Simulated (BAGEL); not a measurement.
# GaSiH5O (SMILES [SiH3][O][GaH2]) at B3LYP/6-31G(d) (density fitting with cc-pvqz-jkfit, spherical functions, property bond stretch)

Aim: the energy change on altering one bond length of GaSiH5O at B3LYP/6-31G* (density fitting with cc-pvqz-jkfit, spherical functions, property bond stretch), from 2 runs. 

Program for the calculation: BAGEL 1.2.2.

## Step 1: The system as given

GaSiH5O: 8 atoms, total charge 0, spin state singlet. SMILES: `[SiH3][O][GaH2]`. The shape comes from GFN2-xTB, which is rough for such elements, and wasn't checked as a minimum. This is one conformer, not always the lowest.

Bond lengths: Si1–O2 1.641 Å, O2–Ga3 1.728 Å, Si1–H4 1.464 Å, Si1–H5 1.465 Å, Si1–H6 1.465 Å, Ga3–H7 1.548 Å, Ga3–H8 1.547 Å. Angles: Si1–O2–Ga3 179.7°, O2–Si1–H4 106.9°, O2–Si1–H5 106.6°, O2–Si1–H6 106.4°, O2–Ga3–H7 117.0°, O2–Ga3–H8 117.2°, H4–Si1–H5 112.0°, H4–Si1–H6 112.1°, H5–Si1–H6 112.3°, H7–Ga3–H8 125.8°.

## Step 2: A single-point energy at B3LYP/6-31G(d) (density fitting with cc-pvqz-jkfit, spherical functions, property bond stretch)

Input file calc.json:

```json
{ "bagel": [

{
  "title": "molecule",
  "basis": "6-31gs.json",
  "df_basis": "cc-pvqz-jkfit",
  "angstrom": true,
  "geometry": [
    { "atom": "Si", "xyz": [   -0.832010,    1.124310,   -0.506030 ] },
    { "atom": "O", "xyz": [    0.087620,   -0.117080,    0.047940 ] },
    { "atom": "Ga", "xyz": [    1.051840,   -1.423360,    0.638960 ] },
    { "atom": "H", "xyz": [   -2.071700,    0.538850,   -1.020740 ] },
    { "atom": "H", "xyz": [   -0.056520,    1.782820,   -1.559570 ] },
    { "atom": "H", "xyz": [   -1.072240,    2.005450,    0.639700 ] },
    { "atom": "H", "xyz": [    2.559840,   -1.145430,    0.847470 ] },
    { "atom": "H", "xyz": [    0.333180,   -2.765560,    0.912270 ] }
  ]
},
{ "title": "ks", "xc_func": "b3lyp" },
{ "title": "print", "file": "orbitals.molden", "orbitals": true }

]}
```

The basis set 6-31G* is read from a file made from the Basis Set Exchange's data (not shown).

Command:

```console
$ BAGEL_NUM_THREADS=1 BAGEL calc.json > calc.out
```

What it wrote:

```text
* using 1 threads per process

  ===============================================================
  ===============================================================

  *** Geometry ***

  { "atom" : "Si", "xyz" : [     -1.572271,      2.124638,     -0.956258 ] },
  { "atom" : "O", "xyz" : [      0.165578,     -0.221249,      0.090593 ] },
  { "atom" : "Ga", "xyz" : [      1.987690,     -2.689761,      1.207459 ] },
  { "atom" : "H", "xyz" : [     -3.914946,      1.018279,     -1.928919 ] },
  { "atom" : "H", "xyz" : [     -0.106807,      3.369042,     -2.947160 ] },
  { "atom" : "H", "xyz" : [     -2.026240,      3.789751,      1.208858 ] },
  { "atom" : "H", "xyz" : [      4.837397,     -2.164549,      1.601486 ] },
  { "atom" : "H", "xyz" : [      0.629619,     -5.226151,      1.723940 ] },

  Number of auxiliary basis functions:      727

  Since a DF basis is specified, we compute 2- and 3-index integrals:
    o Being stored without compression. Storage requirement is 0.032 GB

  Number of basis functions:       74
  Number of electrons      :       58

    * METHOD: MOLECULE                             0.57

  *** Kohn-Sham DFT ***

    * Removing 12407 points whose weight is below 1.00e-10
    * Grid points: 106841

  === Nuclear Repulsion ===
   241.8582313581

       - DIIS with orbital gradients will be used.

  === KS iteration (b3lyp / 6-31gs.json) ===
      0      -2220.63998508          0.11718417           0.50
      1      -1957.10198910          0.20526586           0.47
      2      -2082.19253773          0.11846585           0.46
      3      -2173.90929561          0.17393472           0.46
      4      -2279.05266579          0.11326848           0.46
      5      -2199.71828931          0.17956009           0.46
      6      -2195.62443183          0.19283625           0.46
      7      -2169.95451875          0.27049009           0.46
      8      -2171.70224486          0.15986697           0.47
      9      -2291.45272795          0.04006528           0.47
     10      -2292.22231859          0.02067106           0.46
     11      -2292.32221746          0.00894250           0.46
     12      -2292.37636117          0.00163311           0.46
     13      -2292.37727336          0.00099965           0.44
     14      -2292.37750952          0.00008680           0.45
     15      -2292.37751521          0.00001770           0.46
     16      -2292.37751533          0.00000595           0.46
     17      -2292.37751533          0.00000612           0.46
     18      -2292.37751534          0.00000065           0.46
     19      -2292.37751534          0.00000017           0.45
     20      -2292.37751534          0.00000003           0.45
     21      -2292.37751534          0.00000002           0.46
     22      -2292.37751534          0.00000000           0.46
    * SCF iteration converged.

    * Permanent dipole moment:
           (   -0.056021,     0.074742,    -0.040358) a.u.

    * METHOD: KS                                  11.09

    * METHOD: PRINT                                0.01

  ===============================================================
```

Run time: 12 s. Hardware: 1 thread of Intel Xeon Platinum 8488C (Sapphire Rapids), shared host; peak memory 0.44 GiB.

## Step 3: The distorted shape: the energy at B3LYP/6-31G(d) (density fitting with cc-pvqz-jkfit, spherical functions, property bond stretch)

Input file job.json:

```json
{ "bagel": [

{
  "title": "molecule",
  "basis": "6-31gs.json",
  "df_basis": "cc-pvqz-jkfit",
  "angstrom": true,
  "geometry": [
    { "atom": "Si", "xyz": [   -0.400824,    1.929611,   -0.670012 ] },
    { "atom": "O", "xyz": [    0.518806,    0.688221,   -0.116042 ] },
    { "atom": "Ga", "xyz": [    1.483026,   -0.618059,    0.474978 ] },
    { "atom": "H", "xyz": [   -1.640514,    1.344151,   -1.184722 ] },
    { "atom": "H", "xyz": [    0.374666,    2.588121,   -1.723552 ] },
    { "atom": "H", "xyz": [   -0.641054,    2.810751,    0.475718 ] },
    { "atom": "H", "xyz": [    2.991026,   -0.340129,    0.683488 ] },
    { "atom": "H", "xyz": [    0.333180,   -2.765560,    0.912270 ] }
  ]
},
{
  "title": "ks",
  "xc_func": "b3lyp"
},
{
  "title": "print",
  "file": "orbitals.molden",
  "orbitals": true
}

]}
```

The basis set 6-31G* is read from a file made from the Basis Set Exchange's data (not shown).

Command:

```console
$ BAGEL_NUM_THREADS=1 BAGEL job.json > job.out
```

What it wrote:

```text
* using 1 threads per process

  ===============================================================
  ===============================================================

  *** Geometry ***

  { "atom" : "Si", "xyz" : [     -0.757448,      3.646436,     -1.266139 ] },
  { "atom" : "O", "xyz" : [      0.980401,      1.300549,     -0.219288 ] },
  { "atom" : "Ga", "xyz" : [      2.802513,     -1.167962,      0.897578 ] },
  { "atom" : "H", "xyz" : [     -3.100122,      2.540077,     -2.238800 ] },
  { "atom" : "H", "xyz" : [      0.708016,      4.890840,     -3.257041 ] },
  { "atom" : "H", "xyz" : [     -1.211416,      5.311550,      0.898977 ] },
  { "atom" : "H", "xyz" : [      5.652220,     -0.642751,      1.291605 ] },
  { "atom" : "H", "xyz" : [      0.629619,     -5.226151,      1.723940 ] },

  Number of auxiliary basis functions:      727

  Since a DF basis is specified, we compute 2- and 3-index integrals:
    o Being stored without compression. Storage requirement is 0.032 GB

  Number of basis functions:       74
  Number of electrons      :       58

    * METHOD: MOLECULE                             0.58

  *** Kohn-Sham DFT ***

    * Removing 11898 points whose weight is below 1.00e-10
    * Grid points: 107350

  === Nuclear Repulsion ===
   237.2143104383

       - DIIS with orbital gradients will be used.

  === KS iteration (b3lyp / 6-31gs.json) ===
      0      -2219.88684610          0.11659099           0.49
      1      -1959.47309599          0.20387280           0.46
      2      -2085.01314145          0.14834449           0.46
      3      -2273.74652691          0.12744744           0.46
      4      -2208.65821536          0.20005791           0.46
      5      -2286.75138155          0.07934000           0.46
      6      -2219.45483595          0.17436775           0.46
      7      -2208.89952699          0.20134643           0.46
      8      -2266.96935900          0.10976298           0.46
      9      -2288.44903534          0.07089883           0.45
     10      -2292.24237457          0.01123629           0.46
     11      -2292.27592411          0.00789886           0.46
     12      -2292.29570690          0.00433599           0.46
     13      -2292.29948647          0.00244169           0.47
     14      -2292.30382259          0.00047035           0.46
     15      -2292.30397830          0.00012469           0.45
     16      -2292.30398619          0.00001930           0.45
     17      -2292.30398632          0.00000981           0.47
     18      -2292.30398637          0.00000132           0.47
     19      -2292.30398637          0.00000096           0.47
     20      -2292.30398637          0.00000021           0.47
     21      -2292.30398637          0.00000013           0.47
     22      -2292.30398637          0.00000004           0.47
     23      -2292.30398637          0.00000001           0.47
    * SCF iteration converged.

    * Permanent dipole moment:
           (   -0.366573,    -0.591648,     0.105790) a.u.

    * METHOD: KS                                  11.60

    * METHOD: PRINT                                0.01

  ===============================================================
```

Wall time 13 s (1 thread of Intel Xeon Platinum 8488C (Sapphire Rapids), shared host); peak memory 0.44 GiB.

## Step 4: Results

Level: B3LYP/6-31G* (density fitting with cc-pvqz-jkfit, spherical functions, property bond stretch).

| quantity | value |
| --- | --- |
| run 1, B3LYP/6-31G*: total energy | -2292.37752 Eh |
| run 1, B3LYP/6-31G*: dipole moment | 0.26 D |
| run 1, B3LYP/6-31G*: HOMO energy | -7.55 eV |
| run 1, B3LYP/6-31G*: LUMO energy | -1.43 eV |
| run 1, B3LYP/6-31G*: HOMO–LUMO gap | 6.12 eV |
| distorted shape: total energy | -2292.30399 Eh |
| distorted shape: dipole moment | 1.79 D |
| distorted shape: HOMO energy | -6.79 eV |
| distorted shape: LUMO energy | -2.11 eV |
| distorted shape: HOMO–LUMO gap | 4.68 eV |
| energy change with the Ga3–H8 bond stretched from 1.547 to 2.475 Å | 2.001 eV |

What this shows: With the Ga3–H8 bond stretched from 1.547 to 2.475 Å the energy rises by 2.00 eV (193 kJ/mol). The first shape isn't relaxed at this level, so the change isn't measured from a minimum.
